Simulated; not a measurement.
# MoH2: from a guess to a relaxed structure, part 3 of 3

Where does this trial cell of MoH2 go when cell and atoms are let free?

DFT PBE, scalar-relativistic, plane waves, PAW. The steps go on from the part before.

## Step 6: Relaxing again on a mesh for the new cell

File input.yaml:

```yaml
crystal:
  lattice:
    - [2.9546722941, 0.0, 0.0]
    - [0.0, 2.9546722941, 0.0]
    - [0.0, 0.0, 2.6769655458]
  atoms:
    - { symbol: H, position: [0.5, 0.0, 0.499999504] }
    - { symbol: H, position: [0.0, 0.5, 0.500000496] }
    - { symbol: Mo, position: [0.0, 0.0, 0.0] }
basis:
  ecutwfc: 420
kpoints:
  mp_grid: { grid: [16, 16, 18] }
hamiltonian:
  xc: pbe
scf:
  occupations: { method: gaussian, width: 0.1 }
output:
  forces: true
  stress: true
  eigenvalues: true
relax:
  adjacent_minimum: "off"
  f_tol: 0.01
  max_steps: 80
  cell: { stress_tol: 0.05 }
```

Launch:

```bash
> dft run input.yaml --threads 1 --pin off --max-ram 2560MiB --backend cpu --events-out ev --progress --plain --runs-dir out
```

Output:

```text
Warning: the atoms were moved onto the symmetric positions of the space group found under crystal.symmetry.tolerance 1.0e-5 (fractional; no operation is sought that the atoms, as they stand in a round, miss by more than twice it, and no atom is moved by as much as it), and the run uses the moved positions. Before a round's move an operation carried an atom to 2.66e-6 Å from where it should land, the largest such distance. Atom 0 (counting from 0) moved farthest, by 1.33e-6 Å; the longest move in fractions of the cell, of whichever atom, is 0.04 of the tolerance, in 1 round. To run the atoms as typed, lower crystal.symmetry.tolerance until the operations that they miss are no longer found, or set crystal.symmetry.detect: false (a key that needs symmetry detection or time reversal refuses this as the deck is read). The positions used, in the order of the run's atom list: position: [0.5, 0.0, 0.5]; position: [0.0, 0.5, 0.5]; position: [0.0, 0.0, 0.0];
Warning: RAYON_NUM_THREADS=1 ignored (pool sized by the plan → 1); use --threads N
Engine: dft, x86_64-unknown-linux-gnu
Pseudopotentials: kind: paw
Pseudopotential: H, paw, valence charge 1, recommended cutoff 420 eV (normal), H.paw
Pseudopotential: Mo, paw, valence charge 14, recommended cutoff 420 eV (normal), Mo.paw
Functional definition: PBE
  parameter kappa = 0.804
  parameter beta = 0.06672455060314922
  exchange = pbe_x(kappa = kappa, mu = beta*pi^2/3)
  correlation = pbe_c(beta = beta)
Crystal: 3 atoms, lattice volume = 23.370 Å³
Basis set: ecut = 420 eV, 445 PW (Γ), exchange–correlation on 40×40×36 points (8 copies of the dense FFT grid, shifted against one another)
Bands: 12, of which v1, the nominal top of the filled ones, is band 8 counted from 1 (7 counted from 0)
Symmetry: 16 space group operations
Space group: P4/mmm (ITA 123), of the structure as read, at distance tolerance 2.9e-5 Å
k-points: 450 of 4608
Non-local potential: H, projectors of the file, l = 0: 2, l = 1: 1
Non-local potential: Mo, projectors of the file, l = 0: 3, l = 1: 2, l = 2: 2, l = 3: 1
PAW form: soft (Blöchl's): semilocal exchange-correlation on the pseudo side does not see the compensation charge
PAW one-centre angular grid: H, 110 points (default); XC on 64 Gauss nodes
PAW one-centre angular grid: Mo, 590 points (default); XC on 64 Gauss nodes
Initial density: superposition of atomic densities (neutral atoms: chi_scale 0, normalization atom), corrected by the library's trained network
Initial wavefunctions: pseudopotential atomic-orbital guess
Functional: x = pbe(κ = 0.804, μ = 0.2195149727645171), c = pbe(β = 0.06672455060314922)
SCF iter   1: F=—  HF=-4986.692862 eV  |F-HF|=—  |Δ(HF+E_count)|=         —  Δρ=1.03e-2  dr2=2.36e-2  ethr=1.77e-3  ⟨swp⟩=5.0  Hψ=30587  notcnv=0
preconditioner: auto → none  [metal: Δε(μ)=0.003 eV  Ē_g=8.012 eV  σ=0.100 eV  W_gap=0.02  n_scr=6 (ndim 8)  ℏωp=21.7 eV  f_vac=0.000  D(μ)=1.57/eV (n_scr^D=18)  sad-step TF]
SCF iter   2: F=—  HF=-4986.688493 eV  |F-HF|=—  |Δ(HF+E_count)|=   4.37e-3  Δρ=5.18e-3  dr2=5.19e-3  ethr=1.47e-4  ⟨swp⟩=1.0  Hψ=9027  notcnv=0
SCF iter   3: F=—  HF=-4986.688027 eV  |F-HF|=—  |Δ(HF+E_count)|=   4.66e-4  Δρ=7.86e-4  dr2=1.28e-4  ethr=3.24e-5  ⟨swp⟩=2.3  Hψ=6548  notcnv=0
SCF iter   4: F=—  HF=-4986.688046 eV  |F-HF|=—  |Δ(HF+E_count)|=   1.88e-5  Δρ=1.85e-4  dr2=8.45e-6  ethr=8.03e-7  ⟨swp⟩=2.3  Hψ=7614  notcnv=0
SCF iter   5: F=—  HF=-4986.688088 eV  |F-HF|=—  |Δ(HF+E_count)|=   4.22e-5  Δρ=3.99e-5  dr2=1.67e-7  ethr=5.28e-8  ⟨swp⟩=2.7  Hψ=8328  notcnv=0  defer=1
SCF iter   6: F=-4986.688089 eV  HF=-4986.688089 eV  |F-HF|=1.29e-9  |Δ(HF+E_count)|=   1.99e-7  Δρ=5.58e-6  dr2=2.53e-9  ethr=6.25e-10  ⟨swp⟩=5.4  Hψ=23780  notcnv=0
SCF 1 converged in 6 iterations: F = -4986.688089 eV  dr2 = 2.53e-9
relax step   1: F+E_penalty+E_count = -4986.68808862 eV  Δ(F+E_penalty+E_count) = +0.000e0 eV  max|allowed force component| = 3.328e-31 eV/Å  Δτ_max = 0.0000 Å  P = +0.264 GPa  Ω = 23.370 Å³  (6 SCF iters, dr2 threshold 1.00e-7 eV, accepted)
Crystal: 3 atoms, lattice volume = 23.340 Å³
Basis set: ecut = 420 eV, 461 PW (Γ), exchange–correlation on 40×40×36 points (8 copies of the dense FFT grid, shifted against one another)
Initial density: handed on by an earlier stage of this run
Initial wavefunctions: those handed on with the density
iter 1 solved again at ethr=1.76e-6 eV; its pass at ethr=3.10e-3 eV (dr2=2.81e-4 eV) is discarded
SCF iter   1: F=—  HF=-4986.688484 eV  |F-HF|=—  |Δ(HF+E_count)|=         —  Δρ=1.23e-3  dr2=3.26e-4  ethr=1.76e-6  ⟨swp⟩=1.9  Hψ=36408  notcnv=0
preconditioner: auto → none  [metal: Δε(μ)=0.007 eV  Ē_g=7.965 eV  σ=0.100 eV  W_gap=0.04  n_scr=6 (ndim 8)  ℏωp=21.7 eV  f_vac=0.000  D(μ)=1.54/eV (n_scr^D=18)]
SCF iter   2: F=—  HF=-4986.688400 eV  |F-HF|=—  |Δ(HF+E_count)|=   8.37e-5  Δρ=5.84e-4  dr2=2.49e-5  ethr=1.76e-6  ⟨swp⟩=2.8  Hψ=8573  notcnv=0
SCF iter   3: F=—  HF=-4986.688443 eV  |F-HF|=—  |Δ(HF+E_count)|=   4.34e-5  Δρ=2.05e-4  dr2=3.47e-6  ethr=1.55e-7  ⟨swp⟩=2.1  Hψ=7623  notcnv=0
SCF iter   4: F=—  HF=-4986.688444 eV  |F-HF|=—  |Δ(HF+E_count)|=   6.88e-7  Δρ=5.33e-5  dr2=5.79e-7  ethr=2.17e-8  ⟨swp⟩=2.6  Hψ=8404  notcnv=0
SCF iter   5: F=-4986.688444 eV  HF=-4986.688444 eV  |F-HF|=4.04e-9  |Δ(HF+E_count)|=   1.33e-7  Δρ=1.26e-5  dr2=1.05e-8  ethr=1.87e-9  ⟨swp⟩=5.0  Hψ=24826  notcnv=0
SCF 2 converged in 5 iterations: F = -4986.688444 eV  dr2 = 1.05e-8
relax step   2: F+E_penalty+E_count = -4986.68844399 eV  Δ(F+E_penalty+E_count) = -3.554e-4 eV  max|allowed force component| = 7.889e-31 eV/Å  Δτ_max = 0.0000 Å  P = -0.113 GPa  Ω = 23.340 Å³  energy of the carried Pulay correction = +4.323e-5 eV  (5 SCF iters, dr2 threshold 3.00e-7 eV, accepted)
Crystal: 3 atoms, lattice volume = 23.358 Å³
iter 1 solved again at ethr=1.60e-7 eV; its pass at ethr=3.10e-3 eV (dr2=2.56e-5 eV) is discarded
SCF iter   1: F=—  HF=-4986.688565 eV  |F-HF|=—  |Δ(HF+E_count)|=         —  Δρ=4.59e-4  dr2=4.64e-5  ethr=1.60e-7  ⟨swp⟩=3.2  Hψ=36392  notcnv=0
eigensolver tolerance schedule calibrated: the retry pair's looser diagonalisation under-reported the residual by θ = 0.45 (0.10/decade); ethr = c·dr2/N_el runs at the constant in force after the calibration composes with the one it found (an armed cap, an earlier calibration), c = 9.2e-2
preconditioner: auto → none  [metal: Δε(μ)=0.004 eV  Ē_g=7.967 eV  σ=0.100 eV  W_gap=0.02  n_scr=6 (ndim 8)  ℏωp=21.7 eV  f_vac=0.000  D(μ)=1.56/eV (n_scr^D=18)]
SCF iter   2: F=—  HF=-4986.688596 eV  |F-HF|=—  |Δ(HF+E_count)|=   3.08e-5  Δρ=2.19e-4  dr2=3.54e-6  ethr=1.60e-7  ⟨swp⟩=2.4  Hψ=7841  notcnv=0
SCF iter   3: F=—  HF=-4986.688596 eV  |F-HF|=—  |Δ(HF+E_count)|=   1.52e-7  Δρ=7.95e-5  dr2=5.40e-7  ethr=1.72e-9  ⟨swp⟩=5.9  Hψ=26077  notcnv=0
SCF iter   4: F=-4986.688596 eV  HF=-4986.688596 eV  |F-HF|=5.30e-8  |Δ(HF+E_count)|=   7.97e-8  Δρ=2.05e-5  dr2=7.90e-8  ethr=1.72e-9  ⟨swp⟩=5.0  Hψ=24554  notcnv=0
SCF 3 converged in 4 iterations: F = -4986.688596 eV  dr2 = 7.90e-8
relax step   3: F+E_penalty+E_count = -4986.68859606 eV  Δ(F+E_penalty+E_count) = -1.521e-4 eV  max|allowed force component| = 1.315e-31 eV/Å  Δτ_max = 0.0000 Å  P = -0.027 GPa  Ω = 23.358 Å³  energy of the carried Pulay correction = +1.722e-5 eV  (4 SCF iters, dr2 threshold 3.00e-7 eV, accepted)
Initial wavefunctions: pseudopotential atomic-orbital guess (no wavefunctions were taken with the density)
iter 1 solved again at ethr=2.57e-8 eV; its pass at ethr=3.10e-3 eV (dr2=4.12e-6 eV) is discarded
SCF iter   1: F=—  HF=-4986.688538 eV  |F-HF|=—  |Δ(HF+E_count)|=         —  Δρ=4.44e-5  dr2=9.21e-8  ethr=2.57e-8  ⟨swp⟩=3.2  Hψ=45630  notcnv=0
preconditioner: auto → none  [metal: Δε(μ)=0.006 eV  Ē_g=7.967 eV  σ=0.100 eV  W_gap=0.03  n_scr=6 (ndim 8)  ℏωp=21.7 eV  f_vac=0.000  D(μ)=1.56/eV (n_scr^D=18)]
SCF iter   2: F=—  HF=-4986.688581 eV  |F-HF|=—  |Δ(HF+E_count)|=   4.34e-5  Δρ=2.14e-5  dr2=1.22e-8  ethr=5.75e-10  ⟨swp⟩=2.4  Hψ=8489  notcnv=0
SCF iter   3: F=—  HF=-4986.688581 eV  |F-HF|=—  |Δ(HF+E_count)|=   1.99e-7  Δρ=1.21e-5  dr2=2.27e-9  ethr=7.62e-11  ⟨swp⟩=2.6  Hψ=7774  notcnv=0
SCF iter   4: F=—  HF=-4986.688581 eV  |F-HF|=—  |Δ(HF+E_count)|=   9.30e-8  Δρ=2.92e-6  dr2=1.98e-10  ethr=1.42e-11  ⟨swp⟩=2.2  Hψ=6688  notcnv=0
SCF iter   5: F=-4986.688581 eV  HF=-4986.688581 eV  |F-HF|=4.18e-11  |Δ(HF+E_count)|=   5.45e-9  Δρ=2.96e-7  dr2=3.14e-12  ethr=1.00e-12  ⟨swp⟩=5.8  Hψ=21617  notcnv=0
SCF 4 converged in 5 iterations: F = -4986.688581 eV  dr2 = 3.14e-12
relax step   4: F+E_penalty+E_count = -4986.68858138 eV  Δ(F+E_penalty+E_count) = +1.467e-5 eV  max|allowed force component| = 6.574e-32 eV/Å  Δτ_max = 0.0000 Å  P = -0.028 GPa  Ω = 23.358 Å³  stress off target by 3.22e-2 GPa  SCF on the basis re-selected at this cell (its energy is not comparable with the rows above)  (5 SCF iters)
basis re-selected at this cell: Δ(F+E_penalty+E_count) = +1.467e-5 eV, ΔP = -0.002 GPa vs the last step (what re-selecting the basis moved, of the pressure what is left beyond the Pulay correction that the steps carried, after the strain that the cell walked since its last selection, with what the two solves' SCF thresholds leave and, on support functions, any second-order correction that the steps lacked; it is no measure of the basis error at this ecutwfc). This SCF's stress stands 3.22e-2 GPa from its target on what of the cell is left free (relax.cell.stress_tol is 5.00e-2 GPa) and its largest allowed force component is 6.57e-32 eV/Å (relax.f_tol is 1.00e-2 eV/Å): within both
SCF converged after 5 iterations
Free energy (F): -4986.688581 eV
Harris-Foulkes:  -4986.688581 eV  (|F-HF|=4.18e-11)
Internal energy: -4986.680778 eV  (E = F + TS)
E sigma→0 (E₀):  -4986.684680 eV
Entropy (-TS):   -0.007804 eV (-2.601 meV/atom)
Fermi energy:    14.803561 eV
--- Per-component energies (eV) ---
  E_band       = -130.254473
  E_kinetic    = 469.168448
  E_local      = -1066.338460  (includes V_loc(G=0)·N_el)
  E_nonlocal   = 146.572200
  E_hartree    = 359.070617
  E_xc         = -201.436235
  E_vxc        = -252.306933  (∫ρ·V_xc dr)
  E_paw        = -3202.544963  (= ΣΔE_a)
  E_vpaw       = -145.488687  (= ΣTr[D̂ρ^β])
  E_aug_tail   = -0.002266  (compensation charges beyond the density's cutoff)
  E_ewald      = -1491.170119
  E_smearing   = -0.007804  (= −TS)
  E_closure    = 0.000000  (closes the sum)
  Σ components = -4986.688581   (vs F -4986.688581, Δ=0.00e0)
--- Forces (eV/Å), atoms counted from 1 ---
  atom   1  H      0.00000000     0.00000000     0.00000000
  atom   2  H      0.00000000     0.00000000     0.00000000
  atom   3  Mo     0.00000000     0.00000000     0.00000000
  max |Σ_I F_I| component: 1.97e-31 eV/Å
--- Stress (GPa, compression-positive) ---
       -0.026569       0.000000       0.000000
        0.000000      -0.026569       0.000000
        0.000000       0.000000      -0.032202
  P = ⅓ Tr σ = -0.0284 GPa (-0.284 kbar)
--- Band table (eV; the first three rows and the last of 450) ---
  k-point 0: bands = ["-46.4936", "-20.3028", "-20.3028", "-20.0697", "4.1366", "8.8296", "10.9368", "16.5133", "17.0007", "17.0007", "22.1114", "24.2589"]
  k-point 1: bands = ["-46.4894", "-20.2992", "-20.2992", "-20.1080", "4.2239", "8.8837", "11.0146", "16.5255", "16.8215", "16.8215", "21.8804", "24.4917"]
  k-point 2: bands = ["-46.4771", "-20.2887", "-20.2887", "-20.2175", "4.4788", "9.0451", "11.2354", "16.3560", "16.3560", "16.5610", "21.2447", "24.4938"]
  k-point 449: bands = ["-46.2600", "-21.0747", "-20.5960", "-20.5960", "7.2628", "7.2628", "12.3414", "18.0694", "19.1117", "20.0929", "22.1417", "22.4000"]
--- Relaxed structure (3 steps of the walk, 3 accepted, 1 SCFs on fresh bases) ---
  F+E_penalty+E_count = -4986.68858138 eV   max|allowed force component| = 6.574e-32 eV/Å   (the final SCF, on the basis selected at the relaxed cell)
  cell:  # Å, volume = 23.3582 Å³
    - [2.948053659323665, -9.951747217388256e-35, 0.0]
    - [-9.951747217388256e-35, 2.948053659323665, 0.0]
    - [0.0, 0.0, 2.6876271770516458]
  atoms:
    - { symbol: H, position: [0.5, 2.7583749920340303e-37, 0.5] }
    - { symbol: H, position: [-1.697461533559387e-36, 0.5, 0.5] }
    - { symbol: Mo, position: [1.6125884568814203e-36, -4.880201908983246e-37, 0.0] }
```

Run time: 65 s. Hardware: 1 thread of Intel Xeon at 2.50GHz (Skylake/Cascade Lake), shared host; peak memory 0.45 GiB.

Relaxation path:

```
step  energy from step 1 (eV/cell)  largest force component (eV/Å)  pressure (GPa)  volume (Å³)
   1                        0.0000                          0.0000            0.26        23.37
   2                       -0.0004                          0.0000           -0.11        23.34
   3                       -0.0005                          0.0000           -0.03        23.36
   4                       -0.0005                          0.0000           -0.03        23.36
```

Step 1 is the start. Step 4 repeats the geometry before it on a plane-wave basis chosen anew for that cell, so its energy need not be comparable with the rows above.

|  | before | after | change |
| --- | --- | --- | --- |
| a (Å) | 2.955 | 2.948 | -0.2 % |
| b (Å) | 2.955 | 2.948 | -0.2 % |
| c (Å) | 2.677 | 2.688 | +0.4 % |
| volume (Å³/atom) | 7.79 | 7.79 | -0.1 % |
| shortest distance (Å) | 1.994 | 1.995 | +0.1 % |
| space group (0.01 Å) | P4/mmm | P4/mmm | same |

Forces and stress were held to the start's 16 operations: a distortion of lower symmetry was not tested.

## Step 7: Variant: mp_grid.grid [13, 13, 14], dispersion d3bjatm

File input.yaml:

```yaml
crystal:
  lattice:
    - [2.9480536593, 0.0, 0.0]
    - [0.0, 2.9480536593, 0.0]
    - [0.0, 0.0, 2.6876271771]
  atoms:
    - { symbol: H, position: [0.5, 0.0, 0.5] }
    - { symbol: H, position: [0.0, 0.5, 0.5] }
    - { symbol: Mo, position: [0.0, 0.0, 0.0] }
basis:
  ecutwfc: 420
kpoints:
  mp_grid: { grid: [13, 13, 14] }
hamiltonian:
  xc: pbe
  dispersion: d3bjatm
scf:
  occupations: { method: gaussian, width: 0.1 }
output:
  forces: true
  eigenvalues: true
  stress: true
```

Launch:

```bash
> dft run input.yaml --threads 1 --pin off --max-ram 2560MiB --backend cpu --events-out ev --progress --plain --runs-dir out
```

Output, cut to the lines that bear on the results:

```text
Warning: RAYON_NUM_THREADS=1 ignored (pool sized by the plan → 1); use --threads N
[...]
[... 4 set-up lines as earlier in the session ...]
[...]
Crystal: 3 atoms, lattice volume = 23.358 Å³
[...]
  atom   2  H     -0.00000000     0.00000000     0.00000000
  atom   3  Mo     0.00000000     0.00000000     0.00000000
[...]
--- Stress (GPa, compression-positive) ---
       -4.282646       0.000000       0.000000
        0.000000      -4.282646       0.000000
        0.000000       0.000000      -5.422952
  P = ⅓ Tr σ = -4.6627 GPa (-46.627 kbar)
--- Band table (eV; the first three rows and the last of 224) ---
  k-point 0: bands = ["-46.4975", "-20.3110", "-20.3110", "-20.0643", "4.1406", "8.8262", "10.9393", "16.5044", "17.0011", "17.0011", "22.1113", "24.2610"]
[...]
```

Wall time 7.3 s (1 thread of Intel Xeon at 2.50GHz (Skylake/Cascade Lake), shared host); peak memory 0.35 GiB.

| run | ending | energy change | pressure (GPa) | gap (eV) | force (eV/Å) | cycles | time |
| --- | --- | --- | --- | --- | --- | --- | --- |
| step 6 | converged | 0 | 0.0 | 0.00 | 0.00 | - | 65 s |
| variant | converged | -247.5 meV/atom (dispersion and other settings together) | -4.7 | 0.00 | 0.00 | 6 | 7.3 s |

Changing the k-point mesh and dispersion term moves the energy by -247.5 meV/atom, and the pressure goes from 0.0 to -4.7 GPa.

## Step 8: What came out

The summary covers parts 1 to 3. Changes of volume or cell count from the first structure of part 1.

```
                                                              quantity                                                                      value
                                symmetry at the end (tolerance 0.05 Å)                                               space group P4/mmm (No. 123)
                                                     conventional cell  a = 2.948 Å, b = 2.948 Å, c = 2.688 Å, α = 90.00°, β = 90.00°, γ = 90.00°
                                                                volume                                                               7.79 Å³/atom
energy over the elements (uncorrected; H, N, O, F and Cl as molecules)                                                              +0.36 eV/atom
                                                       gap on the mesh                                                               none (metal)
```

In words: The symmetry goes from space group P-4m2 (No. 115) to space group P4/mmm (No. 123), and the volume per atom shrinks by 64.6 % from the first guess. The formation energy is positive, so the separate elements lie lower. No finished test with a distortion of lower symmetry is shown, so the end may be a saddle point. Other magnetic orders were not searched.
